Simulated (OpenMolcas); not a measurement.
# UHF/ANO-RCC-VDZP (DKH2, RICD fitting, scramble 0.25) run of CH5FOSn (SMILES FC[O][SnH3])

We compute an energy scan of CH5FOSn. 

The results are computed with OpenMolcas 26.06.

3 further runs of the same task are left out: 1 that didn't finish, 2 set aside as unsound or not needed.

## (1) The structure to begin with

The species is CH5FOSn (9 atoms), meant as a singlet with charge 0. SMILES: `FC[O][SnH3]`. The coordinates come from a PBE0-D4/def2-TZVP relaxation. This is one conformer, not always the lowest.

Bond lengths: F1–C2 1.398 Å, C2–O3 1.354 Å, O3–Sn4 1.991 Å, C2–H5 1.100 Å, C2–H6 1.095 Å, Sn4–H7 1.705 Å, Sn4–H8 1.700 Å, Sn4–H9 1.699 Å. Some angles: F1–C2–O3 110.7°, C2–O3–Sn4 118.4°, F1–C2–H5 105.2°, F1–C2–H6 106.7°, O3–C2–H5 113.4°, O3–C2–H6 109.7°, O3–Sn4–H7 106.3°, O3–Sn4–H8 101.6°, O3–Sn4–H9 108.3°, H5–C2–H6 110.9°.

## (2) The energy along one coordinate at UHF/ANO-RCC-VDZP (DKH2, RICD fitting, scramble 0.25)

point1.xyz reads:

```xyz
9
R = 4.063
F     -1.707597     3.812823     1.396850
C     -2.402297     2.624723     1.643150
O     -0.736000    -0.463400    -0.405000
Sn     1.239300    -0.701500    -0.319700
H     -2.369597     2.492623     2.734650
H     -3.429897     2.783223     1.299250
H      1.690100    -0.390300     1.294800
H      1.407800    -2.333100    -0.765300
H      1.953500     0.363100    -1.434400
```

run.input reads:

```
* CH5FOSn Hartree-Fock
&GATEWAY
COORD
point1.xyz
BASIS
ANO-RCC-VDZP
GROUP
NoSym
RICD
&SEWARD
&SCF
UHF
SCRAMBLE
0.25
PRORBITALS
0
>>> ForEach K in (1, 2, 3, 4, 5, 6, 7, 8, 9)
&GATEWAY
COORD
$CurrDir/point$K.xyz
BASIS
ANO-RCC-VDZP
GROUP
NoSym
RICD
&SEWARD
&SCF
UHF
PRORBITALS
0
FILEORB
$Project.UhfOrb
>>> EndDo
```

Launch:

```console
$ export MOLCAS_MEM=1860
$ pymolcas run.input > run.log
```

Output:

```text
--- Start Module: gateway ---
[...]
--- Stop Module: gateway /rc=_RC_ALL_IS_WELL_ ---
[...]
      Basis functions          110
[...]
       Convergence after 139 Iterations
[...]
::    Total SCF energy                              -6387.6244591582
[...]
--- Start Module: seward ---
[...]
--- Stop Module: seward /rc=_RC_ALL_IS_WELL_ ---
[...]
--- Start Module: scf ---
[...]
       Convergence after  10 Iterations
[...]
::    Total SCF energy                              -6387.7306140816
[...]
      Total spin, S                                    -0.0000000000
[...]
      Total electronic charge=   78.000000
      Total            charge=   -0.000000
[...]
      Dipole Moment (debye):
      Origin of the operator (angstrom)=    0.6590   -0.3258   -0.2485
                   X=  1.6717E+00               Y= -1.7715E+00               Z=  6.3735E-01           Total=  2.5177E+00
      Quadrupole Moment (debye*angstrom):
[...]
--- Stop Module: scf /rc=_RC_ALL_IS_WELL_ ---
[...]
```

Wall time 3.3 min (1 thread of Intel Xeon 6975P-C (Granite Rapids), shared host); peak memory 0.38 GiB.

The scan, from its lowest point:

```
O3–C2 (Å)  energy (kJ/mol)
    4.063            324.7
    3.251            323.0
    2.709            321.9
    2.303            318.1
    1.964            283.7
    1.693            148.0
    1.490             36.0
    1.354              0.0
    1.219             46.0
```

## (3) What came out

At UHF/ANO-RCC-VDZP (DKH2, RICD fitting, scramble 0.25):

| quantity | value |
| --- | --- |
| lowest energy of the scan | -6387.74815 Eh |
